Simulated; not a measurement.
# BeSi: one candidate structure, part 2 of 3

Where does BeSi go from the start given, litharge type (P4/nmm, No. 129)?

DFT PBE, scalar-relativistic, plane waves, PAW.

## Step 4: Rough relaxation on the coarse mesh

input.yaml reads:

```yaml
crystal:
  lattice:
    - [3.548984849, 0.0, 0.0]
    - [0.0, 3.548984849, 0.0]
    - [0.0, 0.0, 3.5551635977]
  atoms:
    - { symbol: Be, position: [0.0, 0.5, 0.4907162595] }
    - { symbol: Be, position: [0.5, 0.0, 0.5092837405] }
    - { symbol: Si, position: [0.0, 0.0, 0.0] }
    - { symbol: Si, position: [0.5, 0.5, 0.0] }
basis:
  ecutwfc: 420
kpoints:
  mp_grid: { grid: [6, 6, 6] }
hamiltonian:
  xc: pbe
scf:
  occupations: { method: gaussian, width: 0.1 }
  lower_state_search: "off"
output:
  forces: true
  stress: true
  eigenvalues: true
relax:
  adjacent_minimum: "off"
  f_tol: 0.04
  max_steps: 70
  cell: { stress_tol: 0.4 }
```

Started as:

```sh
dft run input.yaml --threads 1 --pin off --max-ram 2560MiB --backend cpu --events-out ev --progress --plain --runs-dir out
```

Log:

```text
Warning: RAYON_NUM_THREADS=1 ignored (pool sized by the plan → 1); use --threads N
Engine: dft, x86_64-unknown-linux-gnu
Pseudopotentials: kind: paw
Pseudopotential: Be, paw, valence charge 2, recommended cutoff 420 eV (normal), Be.paw
Pseudopotential: Si, paw, valence charge 4, recommended cutoff 420 eV (normal), Si.paw
Functional definition: PBE
  parameter kappa = 0.804
  parameter beta = 0.06672455060314922
  exchange = pbe_x(kappa = kappa, mu = beta*pi^2/3)
  correlation = pbe_c(beta = beta)
Crystal: 4 atoms, lattice volume = 44.778 Å³
Basis set: ecut = 420 eV, 895 PW (Γ), exchange–correlation on 48×48×48 points (8 copies of the dense FFT grid, shifted against one another)
Bands: 10, of which v1, the nominal top of the filled ones, is band 6 counted from 1 (5 counted from 0)
Symmetry: 16 space group operations
Space group: P4/nmm (ITA 129), of the structure as read, at distance tolerance 3.6e-5 Å
k-points: 40 of 216
Non-local potential: Be, projectors of the file, l = 0: 2, l = 1: 2, l = 2: 1
Non-local potential: Si, projectors of the file, l = 0: 2, l = 1: 2, l = 2: 2
PAW form: soft (Blöchl's): semilocal exchange-correlation on the pseudo side does not see the compensation charge
PAW one-centre angular grid: Be, 110 points (default); XC on 64 Gauss nodes
PAW one-centre angular grid: Si, 110 points (default); XC on 64 Gauss nodes
Initial density: superposition of atomic densities (neutral atoms: chi_scale 0, normalization atom), corrected by the library's trained network
Initial wavefunctions: pseudopotential atomic-orbital guess
Functional: x = pbe(κ = 0.804, μ = 0.2195149727645171), c = pbe(β = 0.06672455060314922)
SCF iter   1: F=—  HF=-1455.635727 eV  |F-HF|=—  |Δ(HF+E_count)|=         —  Δρ=3.60e-3  dr2=9.64e-3  ethr=1.77e-3  ⟨swp⟩=5.3  Hψ=2835  notcnv=0
preconditioner: auto → none  [metal: Δε(μ)=0.091 eV  Ē_g=8.800 eV  σ=0.100 eV  W_gap=0.44  n_scr=6 (ndim 8)  ℏωp=19.2 eV  f_vac=0.000  D(μ)=1.27/eV (n_scr^D=6)  sad-step TF]
SCF iter   2: F=—  HF=-1455.633539 eV  |F-HF|=—  |Δ(HF+E_count)|=   2.19e-3  Δρ=1.99e-3  dr2=2.77e-3  ethr=8.03e-5  ⟨swp⟩=1.0  Hψ=720  notcnv=0
SCF iter   3: F=—  HF=-1455.632752 eV  |F-HF|=—  |Δ(HF+E_count)|=   7.87e-4  Δρ=1.60e-4  dr2=2.42e-5  ethr=2.31e-5  ⟨swp⟩=2.5  Hψ=644  notcnv=0
SCF iter   4: F=—  HF=-1455.632916 eV  |F-HF|=—  |Δ(HF+E_count)|=   1.64e-4  Δρ=4.08e-5  dr2=6.82e-7  ethr=2.02e-7  ⟨swp⟩=2.2  Hψ=616  notcnv=0
iter 5 did not close the SCF: its close was put off for the readings that it lacked (scf_convergence_deferred on its scf_iter line)
SCF iter   5: F=-1455.632915 eV  HF=-1455.632915 eV  |F-HF|=1.79e-8  |Δ(HF+E_count)|=   1.06e-6  Δρ=6.14e-6  dr2=1.89e-8  ethr=5.69e-9  ⟨swp⟩=2.2  Hψ=606  notcnv=0
SCF iter   6: F=-1455.632915 eV  HF=-1455.632915 eV  |F-HF|=2.15e-10  |Δ(HF+E_count)|=   1.32e-8  Δρ=9.86e-7  dr2=4.52e-10  ethr=1.57e-10  ⟨swp⟩=2.4  Hψ=1441  notcnv=0
SCF 1 converged in 6 iterations: F = -1455.632915 eV  dr2 = 4.52e-10
relax step   1: F+E_penalty+E_count = -1455.63291459 eV  Δ(F+E_penalty+E_count) = +0.000e0 eV  max|allowed force component| = 1.736e-2 eV/Å  Δτ_max = 0.0000 Å  P = -0.028 GPa  Ω = 44.778 Å³  (6 SCF iters, dr2 threshold 1.00e-7 eV, accepted)
Crystal: 4 atoms, lattice volume = 44.649 Å³
Basis set: ecut = 420 eV, 879 PW (Γ), exchange–correlation on 48×48×48 points (8 copies of the dense FFT grid, shifted against one another)
Initial density: handed on by an earlier stage of this run
Initial wavefunctions: those handed on with the density
iter 1 solved again at ethr=8.42e-6 eV; its pass at ethr=3.10e-3 eV (dr2=1.01e-3 eV) is discarded
SCF iter   1: F=—  HF=-1455.634989 eV  |F-HF|=—  |Δ(HF+E_count)|=         —  Δρ=1.24e-3  dr2=1.12e-3  ethr=8.42e-6  ⟨swp⟩=2.5  Hψ=3081  notcnv=0
preconditioner: auto → none  [metal: Δε(μ)=0.034 eV  Ē_g=8.806 eV  σ=0.100 eV  W_gap=0.19  n_scr=6 (ndim 8)  ℏωp=19.3 eV  f_vac=0.000  D(μ)=1.52/eV (n_scr^D=6)]
SCF iter   2: F=—  HF=-1455.634647 eV  |F-HF|=—  |Δ(HF+E_count)|=   3.43e-4  Δρ=3.98e-4  dr2=5.98e-5  ethr=8.42e-6  ⟨swp⟩=2.1  Hψ=609  notcnv=0
SCF iter   3: F=—  HF=-1455.634831 eV  |F-HF|=—  |Δ(HF+E_count)|=   1.84e-4  Δρ=1.97e-4  dr2=1.11e-5  ethr=4.98e-7  ⟨swp⟩=2.0  Hψ=575  notcnv=0
SCF iter   4: F=—  HF=-1455.634830 eV  |F-HF|=—  |Δ(HF+E_count)|=   9.11e-7  Δρ=6.43e-5  dr2=1.21e-6  ethr=9.25e-8  ⟨swp⟩=1.0  Hψ=400  notcnv=0
SCF iter   5: F=-1455.634830 eV  HF=-1455.634830 eV  |F-HF|=3.01e-9  |Δ(HF+E_count)|=   1.27e-7  Δρ=1.04e-5  dr2=3.07e-8  ethr=3.33e-9  ⟨swp⟩=4.5  Hψ=1461  notcnv=0
SCF 2 converged in 5 iterations: F = -1455.634830 eV  dr2 = 3.07e-8
relax step   2: F+E_penalty+E_count = -1455.63483008 eV  Δ(F+E_penalty+E_count) = -1.915e-3 eV  max|allowed force component| = 3.745e-2 eV/Å  Δτ_max = 0.0028 Å  P = +0.276 GPa  Ω = 44.649 Å³  energy of the carried Pulay correction = +5.408e-5 eV  (5 SCF iters, dr2 threshold 4.00e-7 eV, accepted)
Crystal: 4 atoms, lattice volume = 44.717 Å³
iter 1 solved again at ethr=9.26e-7 eV; its pass at ethr=3.10e-3 eV (dr2=1.11e-4 eV) is discarded
SCF iter   1: F=—  HF=-1455.635748 eV  |F-HF|=—  |Δ(HF+E_count)|=         —  Δρ=4.32e-4  dr2=1.24e-4  ethr=9.26e-7  ⟨swp⟩=2.4  Hψ=2983  notcnv=0
preconditioner: auto → none  [metal: Δε(μ)=0.051 eV  Ē_g=8.805 eV  σ=0.100 eV  W_gap=0.27  n_scr=6 (ndim 8)  ℏωp=19.2 eV  f_vac=0.000  D(μ)=1.35/eV (n_scr^D=6)]
SCF iter   2: F=—  HF=-1455.635906 eV  |F-HF|=—  |Δ(HF+E_count)|=   1.58e-4  Δρ=1.48e-4  dr2=8.20e-6  ethr=9.26e-7  ⟨swp⟩=2.2  Hψ=607  notcnv=0
SCF iter   3: F=—  HF=-1455.635904 eV  |F-HF|=—  |Δ(HF+E_count)|=   1.27e-6  Δρ=7.04e-5  dr2=1.52e-6  ethr=6.83e-8  ⟨swp⟩=1.4  Hψ=459  notcnv=0
SCF iter   4: F=-1455.635904 eV  HF=-1455.635904 eV  |F-HF|=1.22e-10  |Δ(HF+E_count)|=   1.98e-7  Δρ=2.20e-6  dr2=1.53e-9  ethr=3.33e-9  ⟨swp⟩=4.5  Hψ=1524  notcnv=0
SCF 3 converged in 4 iterations: F = -1455.635904 eV  dr2 = 1.53e-9
relax step   3: F+E_penalty+E_count = -1455.63590413 eV  Δ(F+E_penalty+E_count) = -1.074e-3 eV  max|allowed force component| = 2.514e-2 eV/Å  Δτ_max = 0.0010 Å  P = +0.065 GPa  Ω = 44.717 Å³  energy of the carried Pulay correction = +3.130e-5 eV  (4 SCF iters, dr2 threshold 4.00e-7 eV, accepted)
Initial wavefunctions: pseudopotential atomic-orbital guess (no wavefunctions were taken with the density)
iter 1 solved again at ethr=1.45e-8 eV; its pass at ethr=3.10e-3 eV (dr2=1.74e-6 eV) is discarded
SCF iter   1: F=—  HF=-1455.635683 eV  |F-HF|=—  |Δ(HF+E_count)|=         —  Δρ=7.48e-6  dr2=5.65e-9  ethr=1.45e-8  ⟨swp⟩=3.0  Hψ=4102  notcnv=0
preconditioner: auto → none  [metal: Δε(μ)=0.048 eV  Ē_g=8.804 eV  σ=0.100 eV  W_gap=0.26  n_scr=6 (ndim 8)  ℏωp=19.2 eV  f_vac=0.000  D(μ)=1.35/eV (n_scr^D=6)]
SCF iter   2: F=—  HF=-1455.635877 eV  |F-HF|=—  |Δ(HF+E_count)|=   1.94e-4  Δρ=3.95e-6  dr2=3.02e-9  ethr=4.71e-11  ⟨swp⟩=2.9  Hψ=803  notcnv=0
SCF iter   3: F=-1455.635877 eV  HF=-1455.635877 eV  |F-HF|=2.24e-9  |Δ(HF+E_count)|=   2.04e-9  Δρ=2.48e-6  dr2=4.52e-10  ethr=2.13e-11  ⟨swp⟩=4.6  Hψ=1495  notcnv=0
SCF 4 converged in 3 iterations: F = -1455.635877 eV  dr2 = 4.52e-10
relax step   4: F+E_penalty+E_count = -1455.63587703 eV  Δ(F+E_penalty+E_count) = +2.710e-5 eV  max|allowed force component| = 2.514e-2 eV/Å  Δτ_max = 0.0000 Å  P = +0.064 GPa  Ω = 44.717 Å³  stress off target by 3.35e-1 GPa  SCF on the basis re-selected at this cell (its energy is not comparable with the rows above)  (3 SCF iters)
basis re-selected at this cell: Δ(F+E_penalty+E_count) = +2.710e-5 eV, ΔP = -0.001 GPa vs the last step (what re-selecting the basis moved, of the pressure what is left beyond the Pulay correction that the steps carried, after the strain that the cell walked since its last selection, with what the two solves' SCF thresholds leave and, on support functions, any second-order correction that the steps lacked; it is no measure of the basis error at this ecutwfc). This SCF's stress stands 3.35e-1 GPa from its target on what of the cell is left free (relax.cell.stress_tol is 4.00e-1 GPa) and its largest allowed force component is 2.51e-2 eV/Å (relax.f_tol is 4.00e-2 eV/Å): within both
SCF converged after 3 iterations
Free energy (F): -1455.635877 eV
Harris-Foulkes:  -1455.635877 eV  (|F-HF|=2.24e-9)
Internal energy: -1455.629111 eV  (E = F + TS)
E sigma→0 (E₀):  -1455.632494 eV
Entropy (-TS):   -0.006766 eV (-1.692 meV/atom)
Fermi energy:    10.056302 eV
--- Per-component energies (eV) ---
  E_band       = 52.248879
  E_kinetic    = 124.351353
  E_local      = 5.845604  (includes V_loc(G=0)·N_el)
  E_nonlocal   = 59.199363
  E_hartree    = 3.791393
  E_xc         = -151.653821
  E_vxc        = -137.563602  (∫ρ·V_xc dr)
  E_paw        = -1143.939948  (= ΣΔE_a)
  E_vpaw       = -7.166608  (= ΣTr[D̂ρ^β])
  E_aug_tail   = 0.000010  (compensation charges beyond the density's cutoff)
  E_ewald      = -353.223065
  E_smearing   = -0.006766  (= −TS)
  E_closure    = 0.000000  (closes the sum)
  Σ components = -1455.635877   (vs F -1455.635877, Δ=0.00e0)
--- Forces (eV/Å), atoms counted from 1 ---
  atom   1  Be     0.00000000     0.00000000     0.02514073
  atom   2  Be     0.00000000     0.00000000    -0.02514073
  atom   3  Si     0.00000000     0.00000000     0.00000000
  atom   4  Si     0.00000000     0.00000000    -0.00000000
  max |Σ_I F_I| component: 5.20e-18 eV/Å
--- Stress (GPa, compression-positive) ---
       -0.071657       0.000000       0.000000
        0.000000      -0.071657       0.000000
        0.000000       0.000000       0.335339
  P = ⅓ Tr σ = 0.0640 GPa (0.640 kbar)
--- Band table (eV; the first three rows and the last of 40) ---
  k-point 0: bands = ["-3.9262", "5.5654", "5.5654", "5.8740", "7.3887", "9.3908", "9.4648", "15.7061", "15.7148", "15.7148"]
  k-point 1: bands = ["-3.6841", "4.0544", "5.8635", "5.8635", "7.6911", "9.4662", "11.8167", "13.4746", "13.4746", "14.3929"]
  k-point 2: bands = ["-3.0453", "1.8407", "6.7272", "6.7272", "8.5727", "9.4761", "10.7969", "10.7969", "12.2109", "15.3907"]
  k-point 39: bands = ["3.0406", "3.0406", "3.0778", "3.0778", "4.3752", "4.3752", "7.4381", "7.4381", "21.7129", "21.7129"]
--- Relaxed structure (3 steps of the walk, 3 accepted, 1 SCFs on fresh bases) ---
  F+E_penalty+E_count = -1455.63587703 eV   max|allowed force component| = 2.514e-2 eV/Å   (the final SCF, on the basis selected at the relaxed cell)
  cell:  # Å, volume = 44.7173 Å³
    - [3.5613189861038164, -3.849627129332405e-34, 0.0]
    - [-3.849627129332405e-34, 3.5613189861038164, 0.0]
    - [0.0, 0.0, 3.5257659391434264]
  atoms:
    - { symbol: Be, position: [3.683165112645379e-36, 0.5, 0.491791109329543] }
    - { symbol: Be, position: [0.5, -1.324879536922283e-38, 0.5082088906704569] }
    - { symbol: Si, position: [-1.0519543523167025e-35, 3.974638610768397e-38, 1.524827399204533e-20] }
    - { symbol: Si, position: [0.5, 0.5, 1.524827399204533e-20] }
```

Run time: 4.2 s. Hardware: 1 thread of Intel Xeon Platinum 8488C (Sapphire Rapids), shared host; peak memory 0.36 GiB.

The steps of the relaxation:

```
step  energy from step 1 (eV/cell)  largest force component (eV/Å)  pressure (GPa)  volume (Å³)
   1                        0.0000                          0.0174           -0.03        44.78
   2                       -0.0019                          0.0375            0.28        44.65
   3                       -0.0030                          0.0251            0.06        44.72
   4                       -0.0030                          0.0251            0.06        44.72
```

Step 1 is the start. Step 4 repeats the geometry before it on a plane-wave basis chosen anew for that cell, so its energy need not be comparable with the rows above.

|  | before | after | change |
| --- | --- | --- | --- |
| a (Å) | 3.549 | 3.561 | +0.3 % |
| b (Å) | 3.549 | 3.561 | +0.3 % |
| c (Å) | 3.555 | 3.526 | -0.8 % |
| volume (Å³/atom) | 11.19 | 11.18 | -0.1 % |
| shortest distance (Å) | 2.488 | 2.485 | -0.1 % |
| space group (0.01 Å) | P4/nmm | P4/nmm | same |

The run keeps the 16 symmetry operations of the start, so it could not have lowered the symmetry.

[end of part 2 of 3]
